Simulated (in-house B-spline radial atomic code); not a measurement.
**Yb²⁸⁺: binding energies from hole states**

Wanted: ΔSCF binding energies of Yb²⁸⁺.

Method: Dirac-Hartree-Fock, average of configuration, Fermi nucleus, basis-set limit. Code: in-house B-spline radial atomic code version 1.

## Step 1: What is computed

```
element       : ytterbium (Z = 70)
charge        : +28
electrons     : 42
configuration : [Kr] 4d6
Hamiltonian   : Dirac-Coulomb
nucleus       : Fermi, rms radius 5.311 fm
```

The outer shells:

[Kr] 4d6
```
[Kr] core
4d [↑↓][↑ ][↑ ][↑ ][↑ ]
```

The boxes draw the filling by Hund's rule, which heavy ions in jj coupling don't follow; these runs average over all states of the configuration.

The run's settings:

```ini
Z = 70
electrons = 42.0
configuration = [Kr] 4d6
hamiltonian = dirac
method = hf
spin_polarised = False
nucleus = fermi
rms_radius = 5.3108
mass_number = 174
atomic_mass = 173.938867545
speed_of_light = 137.035999084
```

From the earlier run of the reference: total energy -13689.750236 hartree. Levels, eight at most:

| orbital | occupation | energy (eV) | <r> (bohr) |
| --- | --- | --- | --- |
| 3p3/2 | 4 | -2976.87 | 0.2179 |
| 3d3/2 | 4 | -2600.86 | 0.1918 |
| 3d5/2 | 6 | -2551.42 | 0.1960 |
| 4s1/2 | 2 | -1397.20 | 0.4539 |
| 4p1/2 | 2 | -1298.60 | 0.4548 |
| 4p3/2 | 4 | -1234.58 | 0.4765 |
| 4d3/2 | 2.4 | -1080.48 | 0.4734 |
| 4d5/2 | 3.6 | -1067.43 | 0.4800 |

## Step 2: The 1s hole

The settings differ from step 1 so:

```diff
@@ -1,4 +1,4 @@
 Z = 70
-electrons = 42.0
-configuration = [Kr] 4d6
+electrons = 41.0
+configuration = 1s1 2s2 2p6 3s2 3p6 3d10 4s2 4p6 4d6
 hamiltonian = dirac
```

Main fields of the result record, rounded:

```text
{
  "status": "converged",
  "scf [iteration, energy, orbital gradient]": [
    [1, -11293.4745598, 6.05],
    [2, -11382.9549827, 1.32],
    [3, -11387.1087614, 0.505],
    [4, -11387.7459629, 0.194],
    [5, -11387.8553522, 0.0445],
    [6, -11387.8608956, 0.000591],
    [7, -11387.8608967, 2.4e-05],
    [8, -11387.8608967, 3.18e-07]
  ],
  "energy [hartree]": {"total": -11387.8608967, "kinetic": 12567.6435312, "nuclear": -27141.408563, "coulomb": 3383.76498096, "exact_exchange": -197.860845823},
  "breit [hartree]": {"gaunt": 8.004832, "retardation": -1.072364, "frequency_dependence": -0.1392216},
  "qed [hartree]": {"self_energy": 6.895937, "uehling": -1.178301, "wichmann_kroll": 0.04296439},
  "recoil [hartree]": 0.02450485,
  "total_with_corrections [hartree]": -11375.2825446,
  "orbitals [hartree, bohr; first row names the columns]": [
    ["name", "occ", "eps", "<r>"],
    ["1s1/2", 1.0, -2347.9823, 0.019613],
    ["2s1/2", 2.0, -437.78542, 0.081813],
    ["2p1/2", 2.0, -421.71489, 0.067731],
    ["2p3/2", 4.0, -381.23468, 0.075208],
    ["3s1/2", 2.0, -131.04601, 0.21158],
    ["3p1/2", 2.0, -123.27934, 0.20085],
    ["3p3/2", 4.0, -114.38128, 0.21418],
    ["3d3/2", 4.0, -100.46631, 0.18809],
    ["3d5/2", 6.0, -98.515861, 0.19227],
    ["4s1/2", 2.0, -53.913094, 0.44591],
    ["4p1/2", 2.0, -50.383504, 0.44504],
    ["4p3/2", 4.0, -47.875096, 0.46651],
    ["4d3/2", 2.4, -42.113758, 0.46191],
    ["4d5/2", 3.6, -41.592322, 0.46849]
  ],
  "sum_r [bohr^k]": {"-1": 387.7467, "1": 10.6502, "2": 4.254528},
  "energy_minus_base [hartree]": 2301.88934,
  "energy_minus_base_with_corrections [hartree]": 2291.19941
}
```

It took 0.51 s on 1 thread, shared host.

energy_minus_base is the energy less that of the reference run.

## Step 3: The 2s hole

The settings differ from step 2 so:

```diff
@@ -2,3 +2,3 @@
 electrons = 41.0
-configuration = 1s1 2s2 2p6 3s2 3p6 3d10 4s2 4p6 4d6
+configuration = 1s2 2s1 2p6 3s2 3p6 3d10 4s2 4p6 4d6
 hamiltonian = dirac
```

Main fields:

```text
{
  "status": "converged",
  "scf [iteration, energy, orbital gradient]": [
    [1, -13175.4869361, 6.03],
    [2, -13260.5895172, 1.37],
    [3, -13264.4136461, 0.527],
    [4, -13265.0036519, 0.202],
    [5, -13265.1057149, 0.0475],
    [6, -13265.110784, 0.000654],
    [7, -13265.1107854, 2.25e-05],
    [8, -13265.1107854, 2.81e-07]
  ],
  "energy [hartree]": {"total": -13265.1107854, "kinetic": 14720.813519, "nuclear": -31245.9959373, "coulomb": 3489.31945296, "exact_exchange": -229.247820102},
  "breit [hartree]": {"gaunt": 14.89733, "retardation": -1.586582, "frequency_dependence": -0.2620922},
  "qed [hartree]": {"self_energy": 10.72221, "uehling": -1.895494, "wichmann_kroll": 0.06920531},
  "recoil [hartree]": 0.02654855,
  "total_with_corrections [hartree]": -13243.1396627,
  "orbitals [hartree, bohr; first row names the columns]": [
    ["name", "occ", "eps", "<r>"],
    ["1s1/2", 2.0, -2316.2218, 0.01966],
    ["2s1/2", 1.0, -434.58161, 0.082641],
    ["2p1/2", 2.0, -415.4161, 0.068462],
    ["2p3/2", 4.0, -376.42331, 0.075871],
    ["3s1/2", 2.0, -130.28375, 0.21244],
    ["3p1/2", 2.0, -122.40428, 0.20214],
    ["3p3/2", 4.0, -113.74338, 0.21528],
    ["3d3/2", 4.0, -100.34292, 0.18865],
    ["3d5/2", 6.0, -98.428206, 0.19277],
    ["4s1/2", 2.0, -53.713575, 0.44744],
    ["4p1/2", 2.0, -50.155702, 0.44702],
    ["4p3/2", 4.0, -47.705987, 0.46815],
    ["4d3/2", 2.4, -42.079931, 0.46254],
    ["4d5/2", 3.6, -41.567682, 0.46901]
  ],
  "sum_r [bohr^k]": {"-1": 446.3911, "1": 10.62391, "2": 4.271819},
  "energy_minus_base [hartree]": 424.63945,
  "energy_minus_base_with_corrections [hartree]": 423.342294
}
```

It took 0.49 s on 1 thread, shared host.

## Step 4: The 2p1/2 hole

In configurations, a minus sign after the shell means j = l − 1/2 and a plus sign j = l + 1/2; the count of electrons follows.

The settings differ from step 3 so:

```diff
@@ -2,3 +2,3 @@
 electrons = 41.0
-configuration = 1s2 2s1 2p6 3s2 3p6 3d10 4s2 4p6 4d6
+configuration = 1s2 2s2 2p-1 2p+4 3s2 3p6 3d10 4s2 4p6 4d6
 hamiltonian = dirac
```

Main fields:

```text
{
  "status": "converged",
  "scf [iteration, energy, orbital gradient]": [
    [1, -13193.5716308, 6.04],
    [2, -13279.5421167, 1.33],
    [3, -13283.4309109, 0.51],
    [4, -13284.0308269, 0.194],
    [5, -13284.1345544, 0.0468],
    [6, -13284.1397118, 0.000657],
    [7, -13284.1397132, 2.52e-05],
    [8, -13284.1397132, 2.74e-07]
  ],
  "energy [hartree]": {"total": -13284.1397132, "kinetic": 14747.1009363, "nuclear": -31275.7941086, "coulomb": 3474.40133858, "exact_exchange": -229.847879556},
  "breit [hartree]": {"gaunt": 14.30094, "retardation": -1.498878, "frequency_dependence": -0.2531064},
  "qed [hartree]": {"self_energy": 11.35079, "uehling": -2.000236, "wichmann_kroll": 0.07288197},
  "recoil [hartree]": 0.02834972,
  "total_with_corrections [hartree]": -13262.1389697,
  "orbitals [hartree, bohr; first row names the columns]": [
    ["name", "occ", "eps", "<r>"],
    ["1s1/2", 2.0, -2318.9801, 0.019646],
    ["2s1/2", 2.0, -434.28815, 0.082311],
    ["2p1/2", 1.0, -417.73231, 0.068721],
    ["2p3/2", 4.0, -378.01846, 0.075735],
    ["3s1/2", 2.0, -130.53372, 0.21231],
    ["3p1/2", 2.0, -122.33898, 0.20191],
    ["3p3/2", 4.0, -113.90643, 0.21501],
    ["3d3/2", 4.0, -100.27431, 0.18871],
    ["3d5/2", 6.0, -98.540172, 0.19248],
    ["4s1/2", 2.0, -53.774784, 0.44702],
    ["4p1/2", 2.0, -50.14458, 0.44702],
    ["4p3/2", 4.0, -47.748503, 0.46775],
    ["4d3/2", 2.4, -42.064815, 0.46266],
    ["4d5/2", 3.6, -41.596072, 0.46863]
  ],
  "sum_r [bohr^k]": {"-1": 446.818, "1": 10.6303, "2": 4.268842},
  "energy_minus_base [hartree]": 405.610522,
  "energy_minus_base_with_corrections [hartree]": 404.342987
}
```

Wall time 0.62 s (1 thread, shared host).

Radial density 4πr²n(r) and radial functions P(r) = rR(r):

| r (bohr) | 4πr²n | 2p3/2 | 4d5/2 |
| --- | --- | --- | --- |
| 0.00150 | 11.47 | 0.0200 | 0.0000 |
| 0.00217 | 19.70 | 0.0399 | 0.0001 |
| 0.00313 | 32.33 | 0.0784 | 0.0003 |
| 0.00452 | 50.03 | 0.1521 | 0.0009 |
| 0.00654 | 71.16 | 0.2898 | 0.0024 |
| 0.00945 | 89.56 | 0.5343 | 0.0068 |
| 0.0137 | 96.08 | 0.9476 | 0.0184 |
| 0.0197 | 87.69 | 1.5604 | 0.0470 |
| 0.0285 | 80.19 | 2.3700 | 0.1150 |
| 0.0412 | 95.94 | 3.1659 | 0.2577 |
| 0.0596 | 115.1 | 3.5282 | 0.5104 |
| 0.0861 | 100.3 | 3.0424 | 0.8382 |
| 0.125 | 99.63 | 1.8131 | 1.0214 |
| 0.180 | 111.5 | 0.6641 | 0.6470 |
| 0.260 | 58.87 | 0.1211 | -0.4455 |
| 0.376 | 43.71 | 0.0083 | -1.5234 |
| 0.543 | 31.53 | 0.0000 | -1.4836 |
| 0.785 | 4.427 | 0.0000 | -0.6171 |
| 1.13 | 0.07795 | 0.0000 | -0.0933 |
| 1.64 | 6.874e-05 | 0.0000 | -0.0031 |

Clear maxima of the radial density (full grid of the record): 0.014, 0.060, 0.15 bohr.

## Step 5: The 2p3/2 hole

The settings differ from step 4 so:

```diff
@@ -2,3 +2,3 @@
 electrons = 41.0
-configuration = 1s2 2s2 2p-1 2p+4 3s2 3p6 3d10 4s2 4p6 4d6
+configuration = 1s2 2s2 2p-2 2p+3 3s2 3p6 3d10 4s2 4p6 4d6
 hamiltonian = dirac
```

Main fields:

```text
{
  "status": "converged",
  "scf [iteration, energy, orbital gradient]": [
    [1, -13232.5771611, 6.03],
    [2, -13318.0306153, 1.29],
    [3, -13321.8834521, 0.495],
    [4, -13322.4779649, 0.19],
    [5, -13322.5807745, 0.0448],
    [6, -13322.5858871, 0.000661],
    [7, -13322.5858885, 2.39e-05],
    [8, -13322.5858885, 2.69e-07]
  ],
  "energy [hartree]": {"total": -13322.5858885, "kinetic": 14877.1422543, "nuclear": -31452.1362967, "coulomb": 3483.40437795, "exact_exchange": -230.996224128},
  "breit [hartree]": {"gaunt": 14.73265, "retardation": -1.499071, "frequency_dependence": -0.2032931},
  "qed [hartree]": {"self_energy": 11.30387, "uehling": -2.007559, "wichmann_kroll": 0.07318571},
  "recoil [hartree]": 0.02810059,
  "total_with_corrections [hartree]": -13300.1580057,
  "orbitals [hartree, bohr; first row names the columns]": [
    ["name", "occ", "eps", "<r>"],
    ["1s1/2", 2.0, -2317.0716, 0.01965],
    ["2s1/2", 2.0, -433.83552, 0.082358],
    ["2p1/2", 2.0, -416.55495, 0.068416],
    ["2p3/2", 3.0, -377.66213, 0.076196],
    ["3s1/2", 2.0, -130.4734, 0.2124],
    ["3p1/2", 2.0, -122.50542, 0.202],
    ["3p3/2", 4.0, -113.73202, 0.21498],
    ["3d3/2", 4.0, -100.42032, 0.18847],
    ["3d5/2", 6.0, -98.390271, 0.1928],
    ["4s1/2", 2.0, -53.758977, 0.44715],
    ["4p1/2", 2.0, -50.18133, 0.4468],
    ["4p3/2", 4.0, -47.705179, 0.4681],
    ["4d3/2", 2.4, -42.099677, 0.4623],
    ["4d5/2", 3.6, -41.560546, 0.46906]
  ],
  "sum_r [bohr^k]": {"-1": 449.3372, "1": 10.62729, "2": 4.27078},
  "energy_minus_base [hartree]": 367.164347,
  "energy_minus_base_with_corrections [hartree]": 366.323951
}
```

Run time: 0.54 s. Hardware: 1 thread, shared host.

## Step 6: The 3s hole

The settings differ from step 5 so:

```diff
@@ -2,3 +2,3 @@
 electrons = 41.0
-configuration = 1s2 2s2 2p-2 2p+3 3s2 3p6 3d10 4s2 4p6 4d6
+configuration = 1s2 2s2 2p6 3s1 3p6 3d10 4s2 4p6 4d6
 hamiltonian = dirac
```

Main fields:

```text
{
  "status": "converged",
  "scf [iteration, energy, orbital gradient]": [
    [1, -13485.1757887, 5.82],
    [2, -13560.2420986, 1.22],
    [3, -13563.3858556, 0.477],
    [4, -13563.875231, 0.188],
    [5, -13563.9610562, 0.0395],
    [6, -13563.965162, 0.000741],
    [7, -13563.9651634, 2.19e-05],
    [8, -13563.9651634, 2.97e-07]
  ],
  "energy [hartree]": {"total": -13563.9651634, "kinetic": 15095.5074843, "nuclear": -31984.3284916, "coulomb": 3564.20240837, "exact_exchange": -239.346564454},
  "breit [hartree]": {"gaunt": 15.57884, "retardation": -1.643052, "frequency_dependence": -0.2550151},
  "qed [hartree]": {"self_energy": 11.20235, "uehling": -1.979394, "wichmann_kroll": 0.07220007},
  "recoil [hartree]": 0.02732498,
  "total_with_corrections [hartree]": -13540.9619092,
  "orbitals [hartree, bohr; first row names the columns]": [
    ["name", "occ", "eps", "<r>"],
    ["1s1/2", 2.0, -2309.0989, 0.01966],
    ["2s1/2", 2.0, -429.83769, 0.082714],
    ["2p1/2", 2.0, -411.21539, 0.068766],
    ["2p3/2", 4.0, -372.61328, 0.076211],
    ["3s1/2", 1.0, -129.67527, 0.21437],
    ["3p1/2", 2.0, -121.03581, 0.20356],
    ["3p3/2", 4.0, -112.51081, 0.21682],
    ["3d3/2", 4.0, -99.138136, 0.19055],
    ["3d5/2", 6.0, -97.292967, 0.19464],
    ["4s1/2", 2.0, -53.489548, 0.44855],
    ["4p1/2", 2.0, -49.927648, 0.44902],
    ["4p3/2", 4.0, -47.495101, 0.47015],
    ["4d3/2", 2.4, -41.873425, 0.46503],
    ["4d5/2", 3.6, -41.372409, 0.47142]
  ],
  "sum_r [bohr^k]": {"-1": 456.9397, "1": 10.55487, "2": 4.273914},
  "energy_minus_base [hartree]": 125.785072,
  "energy_minus_base_with_corrections [hartree]": 125.520048
}
```

Wall time 0.39 s (1 thread, shared host).

## Step 7: The 3p1/2 hole

The settings differ from step 6 so:

```diff
@@ -2,3 +2,3 @@
 electrons = 41.0
-configuration = 1s2 2s2 2p6 3s1 3p6 3d10 4s2 4p6 4d6
+configuration = 1s2 2s2 2p6 3s2 3p-1 3p+4 3d10 4s2 4p6 4d6
 hamiltonian = dirac
```

Main fields:

```text
{
  "status": "converged",
  "scf [iteration, energy, orbital gradient]": [
    [1, -13493.1408521, 5.84],
    [2, -13568.5623557, 1.22],
    [3, -13571.6782123, 0.476],
    [4, -13572.16503, 0.187],
    [5, -13572.2508705, 0.041],
    [6, -13572.2549105, 0.000705],
    [7, -13572.254912, 2.35e-05],
    [8, -13572.254912, 3.2e-07]
  ],
  "energy [hartree]": {"total": -13572.254912, "kinetic": 15106.218147, "nuclear": -31998.3165732, "coulomb": 3559.63031239, "exact_exchange": -239.786798181},
  "breit [hartree]": {"gaunt": 15.46474, "retardation": -1.626657, "frequency_dependence": -0.254938},
  "qed [hartree]": {"self_energy": 11.34394, "uehling": -2.002664, "wichmann_kroll": 0.07301262},
  "recoil [hartree]": 0.02770166,
  "total_with_corrections [hartree]": -13549.2297702,
  "orbitals [hartree, bohr; first row names the columns]": [
    ["name", "occ", "eps", "<r>"],
    ["1s1/2", 2.0, -2309.5791, 0.019658],
    ["2s1/2", 2.0, -430.21626, 0.082624],
    ["2p1/2", 2.0, -411.2719, 0.06883],
    ["2p3/2", 4.0, -372.89984, 0.07619],
    ["3s1/2", 2.0, -129.29632, 0.21363],
    ["3p1/2", 1.0, -121.57393, 0.20436],
    ["3p3/2", 4.0, -112.83238, 0.21665],
    ["3d3/2", 4.0, -99.002243, 0.19042],
    ["3d5/2", 6.0, -97.450309, 0.19454],
    ["4s1/2", 2.0, -53.556263, 0.44875],
    ["4p1/2", 2.0, -49.875771, 0.44857],
    ["4p3/2", 4.0, -47.523156, 0.46994],
    ["4d3/2", 2.4, -41.87783, 0.46496],
    ["4d5/2", 3.6, -41.390884, 0.47119]
  ],
  "sum_r [bohr^k]": {"-1": 457.1398, "1": 10.56067, "2": 4.274672},
  "energy_minus_base [hartree]": 117.495324,
  "energy_minus_base_with_corrections [hartree]": 117.252187
}
```

Wall time 0.4 s (1 thread, shared host).

## Step 8: The 3p3/2 hole

The settings differ from step 7 so:

```diff
@@ -2,3 +2,3 @@
 electrons = 41.0
-configuration = 1s2 2s2 2p6 3s2 3p-1 3p+4 3d10 4s2 4p6 4d6
+configuration = 1s2 2s2 2p6 3s2 3p-2 3p+3 3d10 4s2 4p6 4d6
 hamiltonian = dirac
```

Main fields:

```text
{
  "status": "converged",
  "scf [iteration, energy, orbital gradient]": [
    [1, -13502.7222394, 5.8],
    [2, -13577.0318583, 1.13],
    [3, -13580.0846228, 0.434],
    [4, -13580.5614246, 0.172],
    [5, -13580.6454203, 0.0384],
    [6, -13580.6493898, 0.000832],
    [7, -13580.6493912, 2.23e-05],
    [8, -13580.6493912, 3.17e-07]
  ],
  "energy [hartree]": {"total": -13580.6493913, "kinetic": 15134.7594315, "nuclear": -32039.9398562, "coulomb": 3564.84061379, "exact_exchange": -240.30958025},
  "breit [hartree]": {"gaunt": 15.5528, "retardation": -1.62643, "frequency_dependence": -0.2426356},
  "qed [hartree]": {"self_energy": 11.33497, "uehling": -2.004519, "wichmann_kroll": 0.07308891},
  "recoil [hartree]": 0.02762836,
  "total_with_corrections [hartree]": -13557.5344799,
  "orbitals [hartree, bohr; first row names the columns]": [
    ["name", "occ", "eps", "<r>"],
    ["1s1/2", 2.0, -2309.1168, 0.019659],
    ["2s1/2", 2.0, -429.98254, 0.082639],
    ["2p1/2", 2.0, -411.27013, 0.068757],
    ["2p3/2", 4.0, -372.5476, 0.076278],
    ["3s1/2", 2.0, -129.19823, 0.21368],
    ["3p1/2", 2.0, -121.25818, 0.20355],
    ["3p3/2", 3.0, -112.7995, 0.21774],
    ["3d3/2", 4.0, -99.152688, 0.19058],
    ["3d5/2", 6.0, -97.174584, 0.19463],
    ["4s1/2", 2.0, -53.537606, 0.44892],
    ["4p1/2", 2.0, -49.934899, 0.44899],
    ["4p3/2", 4.0, -47.470103, 0.46946],
    ["4d3/2", 2.4, -41.871032, 0.46505],
    ["4d5/2", 3.6, -41.362115, 0.47157]
  ],
  "sum_r [bohr^k]": {"-1": 457.7344, "1": 10.55238, "2": 4.272483},
  "energy_minus_base [hartree]": 109.100844,
  "energy_minus_base_with_corrections [hartree]": 108.947477
}
```

Run time: 0.42 s. Hardware: 1 thread, shared host.

## Step 9: Results

| hole | ΔSCF (eV) | with Breit, QED, recoil (eV) | −ε of the parent (eV) | −ε less ΔSCF (eV) |
| --- | --- | --- | --- | --- |
| 1s | 62637.6 | 62346.7 | 62700.0 | 62.44 |
| 2s | 11555.0 | 11519.7 | 11583.0 | 27.94 |
| 2p1/2 | 11037.2 | 11002.7 | 11069.5 | 32.24 |
| 2p3/2 | 9991.05 | 9968.18 | 10020.6 | 29.58 |
| 3s | 3422.79 | 3415.57 | 3430.99 | 8.21 |
| 3p1/2 | 3197.21 | 3190.59 | 3206.19 | 8.98 |
| 3p3/2 | 2968.79 | 2964.61 | 2976.87 | 8.08 |

Relaxation of the remaining electrons brings each binding energy under −ε, by 62.4 eV for 1s and 8.08 eV for 3p3/2. The difference of the 1s and 2p3/2 holes gives a Kα1 line at 52378.5 eV for this charge state (with Breit, QED and recoil). The spin-orbit splitting of the 2p hole is 1034.55 eV with those corrections. Values are for the free ion, measured from the vacuum level.
